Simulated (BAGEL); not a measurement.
# HF/def2-SVP (density fitting with qzvpp-jkfit) run of B2PH3SO (SMILES B1OBSP1)

What is the vertical singlet–triplet gap of B2PH3SO at HF/def2-SVP (density fitting with qzvpp-jkfit)? 

The results are computed with BAGEL 1.2.2.

### 1 Starting point

B2PH3SO has 8 atoms, charge 0, and is taken as a singlet. SMILES: `B1OBSP1`. Geometry: relaxed at PBE0-D4/def2-TZVP. This is one conformer, not always the lowest.

Bond lengths: B1–O2 1.361 Å, O2–B3 1.380 Å, B3–S4 1.796 Å, B1–P5 1.928 Å, S4–P5 2.136 Å, B1–H6 1.194 Å, B3–H7 1.190 Å, P5–H8 1.424 Å. Some angles: B1–O2–B3 119.1°, O2–B1–P5 115.1°, O2–B3–S4 118.4°, B3–S4–P5 94.8°, B1–P5–S4 91.8°, O2–B1–H6 120.3°, P5–B1–H6 124.6°, O2–B3–H7 120.4°, S4–B3–H7 121.2°, B1–P5–H8 92.2°.

### 2 A single-point energy at HF/def2-SVP (density fitting with qzvpp-jkfit)

File job.json:

```json
{ "bagel" : [

{
  "title" : "molecule",
  "basis" : "svp",
  "df_basis" : "qzvpp-jkfit",
  "angstrom" : "true",
  "geometry" : [
    { "atom" : "B", "xyz" : [      -0.543500,       0.925000,       0.366900 ] },
    { "atom" : "O", "xyz" : [       0.785500,       0.716800,       0.574000 ] },
    { "atom" : "B", "xyz" : [       1.403800,      -0.345600,      -0.052500 ] },
    { "atom" : "S", "xyz" : [       0.410500,      -1.417600,      -1.096800 ] },
    { "atom" : "P", "xyz" : [      -1.355800,      -0.225200,      -0.950400 ] },
    { "atom" : "H", "xyz" : [      -1.118600,       1.785400,       0.962000 ] },
    { "atom" : "H", "xyz" : [       2.569500,      -0.536500,       0.094500 ] },
    { "atom" : "H", "xyz" : [      -2.059300,      -0.959600,       0.046400 ] }
  ]
},

{
  "title" : "hf"
},

{
  "title" : "print",
  "file" : "orbitals.molden",
  "orbitals" : "true"
}

]}
```

The run is started by

```sh
BAGEL_NUM_THREADS=1 BAGEL job.json > job.out
```

The log of the run:

```text
* using 1 threads per process

  ===============================================================
  ===============================================================

  *** Geometry ***

  { "atom" : "B", "xyz" : [     -1.027066,      1.747997,      0.693341 ] },
  { "atom" : "O", "xyz" : [      1.484380,      1.354556,      1.084703 ] },
  { "atom" : "B", "xyz" : [      2.652798,     -0.653089,     -0.099211 ] },
  { "atom" : "S", "xyz" : [      0.775733,     -2.678876,     -2.072652 ] },
  { "atom" : "P", "xyz" : [     -2.562091,     -0.425566,     -1.795996 ] },
  { "atom" : "H", "xyz" : [     -2.113848,      3.373917,      1.817917 ] },
  { "atom" : "H", "xyz" : [      4.855651,     -1.013838,      0.178579 ] },
  { "atom" : "H", "xyz" : [     -3.891513,     -1.813381,      0.087683 ] },

  Number of auxiliary basis functions:      537

  Since a DF basis is specified, we compute 2- and 3-index integrals:
    o Being stored without compression. Storage requirement is 0.037 GB

  Number of basis functions:       93
  Number of electrons      :       52

    * METHOD: MOLECULE                             0.28

  *** RHF ***

  === Nuclear Repulsion ===
   247.7696451636

      * DIIS with orbital gradients will be used.

  === RHF iteration (svp) ===
      0       -863.84107570          0.01648205           0.11
      1       -863.96085612          0.01239376           0.11
      2       -864.04291750          0.00150308           0.11
      3       -864.04573031          0.00038500           0.11
      4       -864.04590048          0.00012315           0.11
      5       -864.04592936          0.00003313           0.11
      6       -864.04593167          0.00001243           0.11
      7       -864.04593196          0.00000466           0.11
      8       -864.04593200          0.00000219           0.11
      9       -864.04593201          0.00000070           0.11
     10       -864.04593201          0.00000023           0.11
     11       -864.04593201          0.00000009           0.11
     12       -864.04593201          0.00000004           0.11
     13       -864.04593201          0.00000001           0.11
     14       -864.04593201          0.00000000           0.11
    * SCF iteration converged.

    * Permanent dipole moment:
           (    0.269061,    -0.199919,    -0.378140) a.u.

    * METHOD: HF                                   1.86

    * METHOD: PRINT                                0.01

  ===============================================================
```

It took 2.3 s on 1 thread of Arm Neoverse V2, shared host; peak memory 0.15 GiB.

### 3 The triplet, same level

File calc.json:

```json
{ "bagel" : [

{
  "title" : "molecule",
  "basis" : "svp",
  "df_basis" : "qzvpp-jkfit",
  "angstrom" : true,
  "geometry" : [
    { "atom" : "B", "xyz" : [   -0.543500,    0.925000,    0.366900 ] },
    { "atom" : "O", "xyz" : [    0.785500,    0.716800,    0.574000 ] },
    { "atom" : "B", "xyz" : [    1.403800,   -0.345600,   -0.052500 ] },
    { "atom" : "S", "xyz" : [    0.410500,   -1.417600,   -1.096800 ] },
    { "atom" : "P", "xyz" : [   -1.355800,   -0.225200,   -0.950400 ] },
    { "atom" : "H", "xyz" : [   -1.118600,    1.785400,    0.962000 ] },
    { "atom" : "H", "xyz" : [    2.569500,   -0.536500,    0.094500 ] },
    { "atom" : "H", "xyz" : [   -2.059300,   -0.959600,    0.046400 ] }
  ]
},
{ "title" : "uhf", "nopen" : 2 },
{ "title" : "print", "file" : "orbitals.molden", "orbitals" : true }

]}
```

The run is started by

```sh
BAGEL_NUM_THREADS=1 BAGEL calc.json > calc.out
```

The log of the run:

```text
* using 1 threads per process

  ===============================================================
  ===============================================================

  *** Geometry ***

  { "atom" : "B", "xyz" : [     -1.027066,      1.747997,      0.693341 ] },
  { "atom" : "O", "xyz" : [      1.484380,      1.354556,      1.084703 ] },
  { "atom" : "B", "xyz" : [      2.652798,     -0.653089,     -0.099211 ] },
  { "atom" : "S", "xyz" : [      0.775733,     -2.678876,     -2.072652 ] },
  { "atom" : "P", "xyz" : [     -2.562091,     -0.425566,     -1.795996 ] },
  { "atom" : "H", "xyz" : [     -2.113848,      3.373917,      1.817917 ] },
  { "atom" : "H", "xyz" : [      4.855651,     -1.013838,      0.178579 ] },
  { "atom" : "H", "xyz" : [     -3.891513,     -1.813381,      0.087683 ] },

  Number of auxiliary basis functions:      537

  Since a DF basis is specified, we compute 2- and 3-index integrals:
    o Being stored without compression. Storage requirement is 0.037 GB

  Number of basis functions:       93
  Number of electrons      :       52

    * METHOD: MOLECULE                             0.27

  *** Open-shell HF ***

  === Nuclear Repulsion ===
   247.7696451636

      * DIIS with orbital gradients will be used.

  === UHF iteration (svp) ===
      0       -863.57740475          0.03755791           0.22
      1       -863.71327457          0.03215351           0.22
      2       -863.78929481          0.02324809           0.22
      3       -863.87107089          0.00189384           0.22
      4       -863.87408979          0.00099746           0.22
      5       -863.87530684          0.00063008           0.22
      6       -863.87632548          0.00039256           0.23
      7       -863.87694188          0.00021925           0.22
      8       -863.87709758          0.00015581           0.22
      9       -863.87720977          0.00011940           0.22
     10       -863.87726967          0.00008939           0.22
     11       -863.87730969          0.00005819           0.22
     12       -863.87732782          0.00003302           0.22
     13       -863.87733373          0.00001862           0.23
     14       -863.87733560          0.00001119           0.22
     15       -863.87733615          0.00000736           0.22
     16       -863.87733646          0.00000492           0.22
     17       -863.87733655          0.00000297           0.22
     18       -863.87733658          0.00000203           0.22
     19       -863.87733660          0.00000147           0.22
     20       -863.87733661          0.00000099           0.22
     21       -863.87733661          0.00000076           0.22
     22       -863.87733662          0.00000056           0.22
     23       -863.87733662          0.00000038           0.22
     24       -863.87733662          0.00000022           0.22
     25       -863.87733662          0.00000013           0.22
     26       -863.87733662          0.00000008           0.22
     27       -863.87733662          0.00000004           0.22
     28       -863.87733662          0.00000003           0.22
     29       -863.87733662          0.00000002           0.22
     30       -863.87733662          0.00000001           0.22
     31       -863.87733662          0.00000001           0.22
    * SCF iteration converged.

    * S^2 (UHF) is 2.0228

    * Permanent dipole moment:
           (    0.839815,     0.790773,     0.922084) a.u.

    * METHOD: UHF                                  7.34

    * METHOD: PRINT                                0.01

  ===============================================================
```

It took 7.8 s on 1 thread of Arm Neoverse V2, shared host; peak memory 0.15 GiB.

### 4 Results

Level: HF/def2-SVP (density fitting with qzvpp-jkfit).

| quantity | value |
| --- | --- |
| singlet: total energy | -864.04593 Eh |
| singlet: dipole moment | 1.28 D |
| singlet: HOMO energy | -9.88 eV |
| singlet: LUMO energy | 2.27 eV |
| singlet: HOMO–LUMO gap | 12.14 eV |
| triplet: total energy | -863.87734 Eh |
| triplet: dipole moment | 3.75 D |
| triplet: ⟨S²⟩ | 2.023 |
| vertical energy of the triplet above the singlet | 4.588 eV |

At this shape the triplet lies 4.59 eV (443 kJ/mol) above the singlet.
